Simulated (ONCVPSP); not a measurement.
# An ONCV potential for francium, from input to tests

Do these settings give a usable potential? It is generated, then checked for transferability, scattering, ghosts and hardness.

The numbers are computed with ONCVPSP 4.0.1.1 (patched build) (PBE, scalar-relativistic, spin-unpolarised reference atom).

## (1) Starting point

Typed settings, in words:

```json
{
  "element": "francium (Fr, Z = 87)",
  "type": "optimised norm-conserving Vanderbilt (ONCV)",
  "frozen core": "[Xe] 4f14 5d10 6s2",
  "valence charge": "7",
  "reference configuration": "6p6 7s1",
  "partial waves": "7s: rc 3.90 bohr, ncon 4, nbas 9, qcut 1.6 1/bohr, 2 projectors, debl 2.4 Ha; 6p: rc 2.65 bohr, ncon 3, nbas 6, qcut 5.2 1/bohr, 2 projectors, debl 1 Ha; d scattering state at 0.07 Ha: rc 3.50 bohr, ncon 4, nbas 8, qcut 2.8 1/bohr, 2 projectors, debl 2.9 Ha",
  "local potential": "polynomial inside 2.15 bohr (lpopt 5, dvloc0 0 Ha)",
  "core correction": "Teter function, parameters optimised by the program"
}
```

An earlier all-electron run gives the scale for the radii.

All-electron outer shells of the reference configuration (PBE, scalar-relativistic, ld1.x):

```json
{"shell": "6p", "level (eV)": "-12.21", "outermost node (bohr)": "1.01", "outermost maximum (bohr)": "1.93"}
{"shell": "7s", "level (eV)": "-2.17", "outermost node (bohr)": "2.12", "outermost maximum (bohr)": "4.58"}
{"shell": "7p", "level (eV)": "-0.61", "outermost node (bohr)": "2.81", "outermost maximum (bohr)": "7.00"}
{"shell": "6d", "level (eV)": "-0.22", "outermost node (bohr)": "1.29", "outermost maximum (bohr)": "4.81"}
```

## (2) Generation

File Fr.dat:

```
# ATOM AND REFERENCE CONFIGURATION
# atsym  z   nc   nv     iexc    psfile
  Fr 87.00   14    2        4      upf
#
#   n    l    f
    1    0    2.00
    2    0    2.00
    2    1    6.00
    3    0    2.00
    3    1    6.00
    3    2   10.00
    4    0    2.00
    4    1    6.00
    4    2   10.00
    4    3   14.00
    5    0    2.00
    5    1    6.00
    5    2   10.00
    6    0    2.00
    6    1    6.00
    7    0    1.00
#
# PSEUDOPOTENTIAL AND OPTIMIZATION
# lmax
    2
#
#   l,   rc,      ep,       ncon, nbas, qcut
    0    3.90    0.00    4    9    1.60
    1    2.65    0.00    3    6    5.20
    2    3.50    0.07    4    8    2.80
#
# LOCAL POTENTIAL
# lloc, lpopt,  rc(5),   dvloc0
    4    5    2.15    0.00
#
# VANDERBILT-KLEINMAN-BYLANDER PROJECTORs
# l, nproj, debl
    0    2    2.40
    1    2    1.00
    2    2    2.90
#
# MODEL CORE CHARGE
# icmod, fcfact, rcfact
    4    0.45    0.00
#
# LOG DERIVATIVE ANALYSIS
# epsh1, epsh2, depsh
   -2.00    5.00    0.02
#
# OUTPUT GRID
# rlmax, drl
    6.00    0.01
#
# TEST CONFIGURATIONS
# ncnf
    4
# nvcnf
#   n    l    f
    2
    6    1    6.00
    7    0    0.00
#
    2
    6    1    6.00
    7    0    0.50
#
    3
    6    1    6.00
    7    0    0.00
    7    1    1.00
#
    2
    6    1    5.00
    7    0    1.00
#
```

Command:

```console
$ oncvpsp.x < Fr.dat > Fr.out
```

Output in Fr.out (without the consistency checks and plot data):

```text
ONCVPSP  (Optimized Norm-Conservinng Vanderbilt PSeudopotential)
scalar-relativistic version 4.0.1.1, modified

#   n    l    f        energy (Ha)
    1    0    2.00    -3.7271287E+03
    2    0    2.00    -6.8182246E+02
    2    1    6.00    -5.7606115E+02
    3    0    2.00    -1.6818515E+02
    3    1    6.00    -1.3839293E+02
    3    2   10.00    -1.1038571E+02
    4    0    2.00    -4.0691539E+01
    4    1    6.00    -3.0945180E+01
    4    2   10.00    -2.0409460E+01
    4    3   14.00    -8.9731875E+00
    5    0    2.00    -8.1504675E+00
    5    1    6.00    -5.2751474E+00
    5    2   10.00    -2.1175010E+00
    6    0    2.00    -1.0457281E+00
    6    1    6.00    -4.4863360E-01
    7    0    1.00    -7.9727382E-02

Reference configufation results
  iterations    25
  all-electron total energy (Ha)   -2.42585996D+04

Begin loop to  construct optimized pseudo wave functions
and semi-local pseudopoentials for all angular momenta

   Wellstate for l =  0  n = 10
     eigenvalue =   2.3203
     asymptotic potential =   2.8203
     half-point radius =  6.1983

Calculating optimized projector #   1

 for l=   0

    Fraction of norm inside rc  0.207263
    Optimizing pswf for qcut=   1.60 a_B^-1,  ecut=   1.28 Ha
    Residual kinetic energy error=  1.55D-04 Ha

    Energy error per electron        Cutoff
         Ha          eV             Ha
         0.01000     0.27211        0.42
         0.00100     0.02721        0.90
         0.00010     0.00272        1.74
         0.00001     0.00027        4.59

Calculating optimized projector #   2

 for l=   0

    Fraction of norm inside rc  0.243112
    Optimizing pswf for qcut=   1.60 a_B^-1,  ecut=   1.28 Ha
    Residual kinetic energy error=  4.82D-01 Ha

    Energy error per electron        Cutoff
         Ha          eV             Ha
         0.01000     0.27211       12.68
         0.00100     0.02721       19.61
         0.00010     0.00272       23.93
         0.00001     0.00027       32.52

   Wellstate for l =  1  n =  8
     eigenvalue =   0.5514
     asymptotic potential =   1.0514
     half-point radius =  7.6304

Calculating optimized projector #   1

 for l=   1

    Fraction of norm inside rc  0.735712
    Optimizing pswf for qcut=   5.20 a_B^-1,  ecut=  13.54 Ha
    Residual kinetic energy error=  6.63D-07 Ha

    Energy error per electron        Cutoff
         Ha          eV             Ha
         0.01000     0.27211        4.90
         0.00100     0.02721        8.07
         0.00010     0.00272       10.05
         0.00001     0.00027       11.47

Calculating optimized projector #   2

 for l=   1

    Fraction of norm inside rc  0.085083
    Optimizing pswf for qcut=   5.20 a_B^-1,  ecut=  13.54 Ha
    Residual kinetic energy error=  4.28D-07 Ha

    Energy error per electron        Cutoff
         Ha          eV             Ha
         0.01000     0.27211        2.94
         0.00100     0.02721        7.90
         0.00010     0.00272       10.15
         0.00001     0.00027       11.62

WARNING wellstate: moderately localized bound state found for n= 6 l=  2
WARNING scattering state with energy  0.05000000
WARNING will be used for the first projector

   Wellstate for l =  2  n =  6
     eigenvalue =   0.0500
     asymptotic potential =   0.5500
     half-point radius =  6.5708

   Wellstate for l =  2  n = 10
     eigenvalue =   2.9500
     asymptotic potential =   3.4500
     half-point radius =  6.3025

Calculating optimized projector #   1

 for l=   2

    Fraction of norm inside rc  0.496462
    Optimizing pswf for qcut=   2.81 a_B^-1,  ecut=   3.94 Ha
    Residual kinetic energy error=  2.32D-05 Ha

    Energy error per electron        Cutoff
         Ha          eV             Ha
         0.01000     0.27211        1.91
         0.00100     0.02721        2.77
         0.00010     0.00272        3.59
         0.00001     0.00027        4.40

Calculating optimized projector #   2

 for l=   2

    Fraction of norm inside rc  0.169760
    Optimizing pswf for qcut=   2.81 a_B^-1,  ecut=   3.94 Ha
    Residual kinetic energy error=  9.66D-02 Ha

    Energy error per electron        Cutoff
         Ha          eV             Ha
         0.01000     0.27211        4.61
         0.00100     0.02721        6.35
         0.00010     0.00272        7.96
         0.00001     0.00027       18.82

Construct Vanderbilt / Kleinmman-Bylander projectors

B matrix Hermiticity error, ll=   0
   1   2    5.1047E-05

  Orthonormal projector coefficients  5.2729E+00  6.8201E-01

B matrix Hermiticity error, ll=   1
   1   2   -6.2242E-05

  Orthonormal projector coefficients  3.5131E+00  4.4481E-01

B matrix Hermiticity error, ll=   2
   1   2   -6.6020E-05

  Orthonormal projector coefficients  2.4068E+00  3.7713E-01

Model core correction analysis
  based on d2Exc/dn_idn_j

d2excae - all-electron derivatives

   -1.953333D-02   -3.467677D-03
   -3.463454D-03   -2.875769D-02

d2excps - pseudofunction derivatives with no core correction

   -2.588459D-02   -4.082819D-03
   -4.078036D-03   -2.939077D-02

rms 2nd derivative error    3.220845E-03

rmatch, rhocmatch    1.7530    1.0793

Coarse scan for minimum error
  matrix elements: rms 2nd-derivative errors (mHa)
  column index : amplitude prefactor to rhocmatch
  row index : scale prefactor to rmatch

         1.500  2.000  2.500  3.000  3.500  4.000  4.500  5.000  5.500  6.000

  1.0    2.690  2.574  2.489  2.424  2.373  2.331  2.294  2.262  2.231  2.203
  1.1    2.465  2.302  2.175  2.073  1.986  1.909  1.840  1.775  1.714  1.656
  1.2    2.200  1.979  1.800  1.649  1.516  1.396  1.286  1.185  1.090  1.002
  1.3    1.890  1.600  1.360  1.154  0.974  0.817  0.683  0.574  0.497  0.458
  1.4    1.534  1.168  0.865  0.620  0.446  0.385  0.449  0.582  0.738  0.897
  1.5    1.135  0.691  0.366  0.318  0.536  0.795  1.046  1.284  1.506  1.715
  1.6    0.706  0.252  0.433  0.819  1.182  1.512  1.814  2.090  2.345  2.580
  1.7    0.384  0.574  1.071  1.533  1.948  2.319  2.655  2.960  3.238  3.494
  1.8    0.680  1.251  1.830  2.347  2.803  3.210  3.573  3.900  4.197  4.467
  1.9    1.307  2.022  2.670  3.236  3.729  4.163  4.548  4.891  5.200  5.478

Nelder-Mead iteration
 converged in  12 steps
amplitude prefactor, scale prefactor
    2.1176    1.5988

Optimized Teter model core charge

d2excps - pseudofunction derivatives with core correction

   -1.950653D-02   -3.773951D-03
   -3.769602D-03   -2.862507D-02

rms 2nd derivative error    2.268466E-04

Pseudoatom total energy  -10.875581

Diagnostic tests using Vanderbilt-Kleinman-Bylander pseudopotentials
  1 or more projectors used as specified by nproj input data

   l    rcore       rmatch      e in        delta e   norm test  slope test

   0   3.9076663   4.0263115  -0.0797274  -0.0000000   1.0000155   1.0000137
   0   3.9076663   4.0263115   2.3202726   0.0000112   1.0001505   1.0001505

   1   2.6646901   2.7455958  -0.4486336  -0.0000007   1.0000574   1.0000644
   1   2.6646901   2.7455958   0.5513664   0.0000068   1.0001812   1.0001812

   2   3.5087612   3.6152948   0.0500000   0.0000003   1.0000149   1.0000149
   2   3.5087612   3.6152948   2.9500000   0.0000030   1.0000898   1.0000898

 Testing for bound ghosts
   n   l    E NL Schr. Eq   E Basis Diag.   E Cutoff

       0                       -0.270178     22.67  WARNING - GHOST(-)
   1   0       -0.079727       -0.077290     22.67

   2   1       -0.448634       -0.448583     21.80

   3   2       -0.008098        0.004886     27.91

 Testing for highly-localized positive-energy ghosts
       l    <radius>/rc     E Basis Diag.   E Cutoff

       0        0.435865        2.552424     22.67  WARNING - GHOST(+)

Test configuration 0

   n   l     f        eae           eps        diff
   1   0  2.0000-3727.12866020
   2   0  2.0000 -681.82246251
   2   1  6.0000 -576.06114820
   3   0  2.0000 -168.18515106
   3   1  6.0000 -138.39292918
   3   2 10.0000 -110.38571366
   4   0  2.0000  -40.69153879
   4   1  6.0000  -30.94518012
   4   2 10.0000  -20.40946043
   4   3 14.0000   -8.97318746
   5   0  2.0000   -8.15046751
   5   1  6.0000   -5.27514736
   5   2 10.0000   -2.11750101
   6   0  2.0000   -1.04572810
   6   1  6.0000   -0.44863360   -0.44863426   -6.56D-07
   7   0  1.0000   -0.07972738   -0.07972739   -1.09D-08

    Total energies and differences
      AE_ref= -2.42585996D+04  AE_tst= -2.42585996D+04  dif=  0.00D+00
      PS_ref= -1.08755807D+01  PS_tst= -1.08755807D+01  dif= -1.78D-15
      PSP excitation error=  1.78D-15

Test configuration 1

   n   l     f        eae           eps        diff
   1   0  2.0000-3727.32409134
   2   0  2.0000 -682.01783622
   2   1  6.0000 -576.25650501
   3   0  2.0000 -168.38054762
   3   1  6.0000 -138.58832229
   3   2 10.0000 -110.58110836
   4   0  2.0000  -40.88690573
   4   1  6.0000  -31.14053488
   4   2 10.0000  -20.60480503
   4   3 14.0000   -9.16852902
   5   0  2.0000   -8.34564629
   5   1  6.0000   -5.47022407
   5   2 10.0000   -2.31235274
   6   0  2.0000   -1.23991364
   6   1  6.0000   -0.63997185   -0.63871144    1.26D-03

    Total energies and differences
      AE_ref= -2.42585996D+04  AE_tst= -2.42584513D+04  dif=  1.48D-01
      PS_ref= -1.08755807D+01  PS_tst= -1.07271205D+01  dif=  1.48D-01
      PSP excitation error= -1.71D-04

Test configuration 2

   n   l     f        eae           eps        diff
   1   0  2.0000-3727.22023978
   2   0  2.0000 -681.91402233
   2   1  6.0000 -576.15270152
   3   0  2.0000 -168.27672063
   3   1  6.0000 -138.48449747
   3   2 10.0000 -110.47728251
   4   0  2.0000  -40.78309841
   4   1  6.0000  -31.03673531
   4   2 10.0000  -20.50101194
   4   3 14.0000   -9.06473795
   5   0  2.0000   -8.24195977
   5   1  6.0000   -5.36660207
   5   2 10.0000   -2.20887286
   6   0  2.0000   -1.13689705
   6   1  6.0000   -0.53878084   -0.53827379    5.07D-04
   7   0  0.5000   -0.14720391   -0.14731783   -1.14D-04

    Total energies and differences
      AE_ref= -2.42585996D+04  AE_tst= -2.42585432D+04  dif=  5.64D-02
      PS_ref= -1.08755807D+01  PS_tst= -1.08191898D+01  dif=  5.64D-02
      PSP excitation error= -2.62D-05

Test configuration 3

   n   l     f        eae           eps        diff
   1   0  2.0000-3727.18342859
   2   0  2.0000 -681.87724762
   2   1  6.0000 -576.11591103
   3   0  2.0000 -168.24000207
   3   1  6.0000 -138.44777689
   3   2 10.0000 -110.44056201
   4   0  2.0000  -40.74639883
   4   1  6.0000  -31.00003314
   4   2 10.0000  -20.46430839
   4   3 14.0000   -9.02803675
   5   0  2.0000   -8.20525668
   5   1  6.0000   -5.32986885
   5   2 10.0000   -2.17209042
   6   0  2.0000   -1.10025490
   6   1  6.0000   -0.50129179   -0.49992520    1.37D-03
   7   1  1.0000   -0.04676825   -0.04675038    1.79D-05

    Total energies and differences
      AE_ref= -2.42585996D+04  AE_tst= -2.42585406D+04  dif=  5.90D-02
      PS_ref= -1.08755807D+01  PS_tst= -1.08163593D+01  dif=  5.92D-02
      PSP excitation error= -1.78D-04

Test configuration 4

   n   l     f        eae           eps        diff
   1   0  2.0000-3727.49041775
   2   0  2.0000 -682.18252197
   2   1  6.0000 -576.42135094
   3   0  2.0000 -168.54429080
   3   1  6.0000 -138.75207274
   3   2 10.0000 -110.74485812
   4   0  2.0000  -41.04993764
   4   1  6.0000  -31.30348737
   4   2 10.0000  -20.76766725
   4   3 14.0000   -9.33129964
   5   0  2.0000   -8.50651847
   5   1  6.0000   -5.63060995
   5   2 10.0000   -2.47087189
   6   0  2.0000   -1.37704503
   6   1  5.0000   -0.75579849   -0.76256494   -6.77D-03
   7   0  1.0000   -0.27425535   -0.27209722    2.16D-03

    Total energies and differences
      AE_ref= -2.42585996D+04  AE_tst= -2.42580015D+04  dif=  5.98D-01
      PS_ref= -1.08755807D+01  PS_tst= -1.02737098D+01  dif=  6.02D-01
      PSP excitation error= -3.72D-03
```

Wall time 6 s (1 thread of AMD EPYC 9R45, shared host).

The projector energies used in the d channel were 0.050, 2.950 Ha; the program set a typed value aside.

All-electron and pseudo partial waves u(r) = r·R(r), from the program's wave files:

| r (bohr) | 6p AE | 6p PS |
| --- | --- | --- |
| 0.195 | 0.0481 | 0.0095 |
| 0.390 | 0.1001 | 0.0408 |
| 0.585 | -0.3358 | 0.0996 |
| 0.780 | -0.3346 | 0.1896 |
| 0.975 | -0.0553 | 0.3070 |
| 1.170 | 0.2630 | 0.4391 |
| 1.365 | 0.5129 | 0.5669 |
| 1.560 | 0.6723 | 0.6711 |
| 1.755 | 0.7527 | 0.7379 |
| 1.950 | 0.7734 | 0.7625 |
| 2.145 | 0.7534 | 0.7490 |
| 2.340 | 0.7082 | 0.7073 |
| 2.535 | 0.6490 | 0.6490 |
| 2.730 | 0.5840 | 0.5839 |
| 2.925 | 0.5183 | 0.5182 |
| 3.120 | 0.4551 | 0.4551 |
| 3.315 | 0.3965 | 0.3965 |
| 3.510 | 0.3433 | 0.3433 |
| 3.705 | 0.2958 | 0.2958 |
| 3.900 | 0.2538 | 0.2538 |
| 4.095 | 0.2172 | 0.2171 |
| 4.290 | 0.1853 | 0.1853 |
| 4.485 | 0.1578 | 0.1578 |
| 4.680 | 0.1341 | 0.1341 |
| 4.875 | 0.1138 | 0.1138 |
| 5.070 | 0.0965 | 0.0965 |

Densities times 4π (e/bohr³); a dash where the program caps the true core:

| r (bohr) | pseudo valence | true core | model core |
| --- | --- | --- | --- |
| 0.195 | 0.01431 | – | 2.251 |
| 0.585 | 0.1739 | – | 1.99 |
| 0.975 | 0.5952 | – | 1.552 |
| 1.365 | 1.036 | 4.672 | 1.06 |
| 1.755 | 1.064 | 1.072 | 0.6275 |
| 2.145 | 0.7375 | 0.2906 | 0.3164 |
| 2.535 | 0.4021 | 0.08372 | 0.1321 |
| 2.925 | 0.1997 | 0.02446 | 0.04351 |
| 3.315 | 0.09898 | 0.007163 | 0.01025 |
| 3.705 | 0.05186 | 0.002099 | 0.001339 |
| 4.095 | 0.02967 | 0.0006166 | 2.199e-05 |
| 4.485 | 0.01864 | 0.0001816 | 3.771e-05 |
| 4.875 | 0.01267 | 5.373e-05 | 3.766e-05 |

## (3) The configuration tests of the same run

The tests as a table, with energies relative to 6p6 7s1.

```tsv
valence configuration	charge	ΔE all-electron (eV)	error AE − PS (meV)
6p6 7s0	+1	4.035	-4.7
6p6 7s0.5	+0.5	1.534	-0.7
6p6 7s0 7p1	0	1.607	-4.8
6p5 7s1	+1	16.277	-101
```

## (4) Scattering by logarithmic derivatives

Taken from the files of the generation run. The phase is arctan(r·R′/R) of the radial function R, unwrapped, with energies in Ha. A pole is an energy at which the radial function vanishes at the test radius. The pseudo phase is shifted by a multiple of π to meet the all-electron one at the reference energy. Levels narrower than the energy grid can be missing from the poles. The last column is the largest difference on the grid between −0.5 and +0.5 Ha.

| channel | radius (bohr) | reference (Ha) | poles AE | poles PS | window around the reference with phases within 0.05 rad (Ha) | largest difference near zero (rad) |
| --- | --- | --- | --- | --- | --- | --- |
| s | 3.95 | -0.08 | -1.03, 0.64, 2.87 | -0.27, 0.59, 2.52, 3.18 | -0.2 to 1.0 | 3.091 |
| p | 2.70 | -0.45 | 0.08, 4.06 | 0.08, 3.69 | below 4.0 | 0.000 |
| d | 3.55 | 0.05 | 0.51, 2.69 | 0.51, 2.68, 4.96 | below 1.2 | 0.002 |

Phases (rad) along the scan:

| E (Ha) | s AE | s PS | d AE | d PS |
| --- | --- | --- | --- | --- |
| -1.98 | 1.413 | 1.415 | 1.404 | 1.403 |
| -1.62 | 1.388 | 1.392 | 1.381 | 1.381 |
| -1.26 | 1.338 | 1.358 | 1.348 | 1.348 |
| -0.90 | -1.800 | 1.298 | 1.291 | 1.290 |
| -0.54 | -1.965 | 1.147 | 1.161 | 1.160 |
| -0.18 | -2.781 | -2.770 | 0.523 | 0.521 |
| 0.18 | -4.425 | -4.429 | -1.273 | -1.274 |
| 0.54 | -4.676 | -4.691 | -1.587 | -1.589 |
| 0.90 | -4.801 | -4.841 | -1.784 | -1.793 |
| 1.26 | -5.014 | -5.224 | -2.550 | -2.661 |
| 1.62 | -6.951 | -7.340 | -4.341 | -4.363 |
| 1.98 | -7.663 | -7.683 | -4.575 | -4.580 |
| 2.34 | -7.778 | -7.778 | -4.660 | -4.662 |
| 2.70 | -7.833 | -10.942 | -4.714 | -4.715 |
| 3.06 | -7.877 | -10.985 | -4.765 | -4.765 |
| 3.42 | -7.926 | -11.016 | -4.835 | -4.839 |
| 3.78 | -8.018 | -11.050 | -5.012 | -5.084 |
| 4.14 | -8.544 | -11.106 | -6.708 | -7.412 |
| 4.50 | -10.689 | -11.295 | -7.619 | -7.747 |
| 4.86 | -10.877 | -13.706 | -7.743 | -7.835 |

## (5) Plane-wave cutoff and ghosts

From the same output: the cutoffs (Ha) at which the residual kinetic energy of the hardest occupied pseudo-wave falls to 1 and 0.1 mHa per electron are 8.1 Ha and 10 Ha.

The program's own ghost test: GHOST(-) flagged for s at -7.4 eV; GHOST(+) flagged for s at 69.5 eV.

Cutoff (Ha) at which the first wave of each channel reaches a given error (Ha per electron):

| error | s | p | d |
| --- | --- | --- | --- |
| 1.0e-02 | 0.4 | 4.9 | 1.9 |
| 3.2e-03 | 0.7 | 6.7 | 2.3 |
| 1.0e-03 | 0.9 | 8.1 | 2.8 |
| 3.2e-04 | 1.2 | 9.0 | 3.2 |
| 1.0e-04 | 1.7 | 10.1 | 3.6 |
| 3.2e-05 | 2.7 | 10.8 | 4.0 |
| 1.0e-05 | 4.6 | 11.5 | 4.4 |

## (6) Results

| quantity | value |
| --- | --- |
| cutoffs for 1 and 0.1 mHa per electron, occupied waves | 8.1 Ha and 10 Ha |
| bound ghosts | s at -7.35 eV |
| GHOST(+) flags | s at 69 eV |
| largest test error (AE − PS) | -101 meV, for 6p5 7s1 |
| largest phase difference near zero energy, channels read | 3.091 rad |
| rms error of d²Exc/dn², without and with the model core | 3.22 and 0.23 mHa |
| projector energies reset by the program | d: 0.050, 2.950 Ha |

What this shows: A bound ghost (s) makes it unfit for use: electrons can fall into a state that the atom doesn't have. By total energies transferability is poor: the largest error is 101 meV on 16.3 eV, for 6p5 7s1. It counts as soft on the atom at that tolerance, with 8.1 Ha needed at the looser tolerance. At the looser tolerance the 6p wave is the slowest; 7s needs 1 Ha. Near zero energy the largest phase difference among the channels read is 3.09 rad, in the s channel. A step near π is an extra or missing state, not a misfit of shape. The pseudo curves have a pole with no partner nearby in the atom's: s at -0.27 Ha. The program also flags highly localised states, GHOST(+) (s). All of this concerns the isolated atom, not yet a solid.
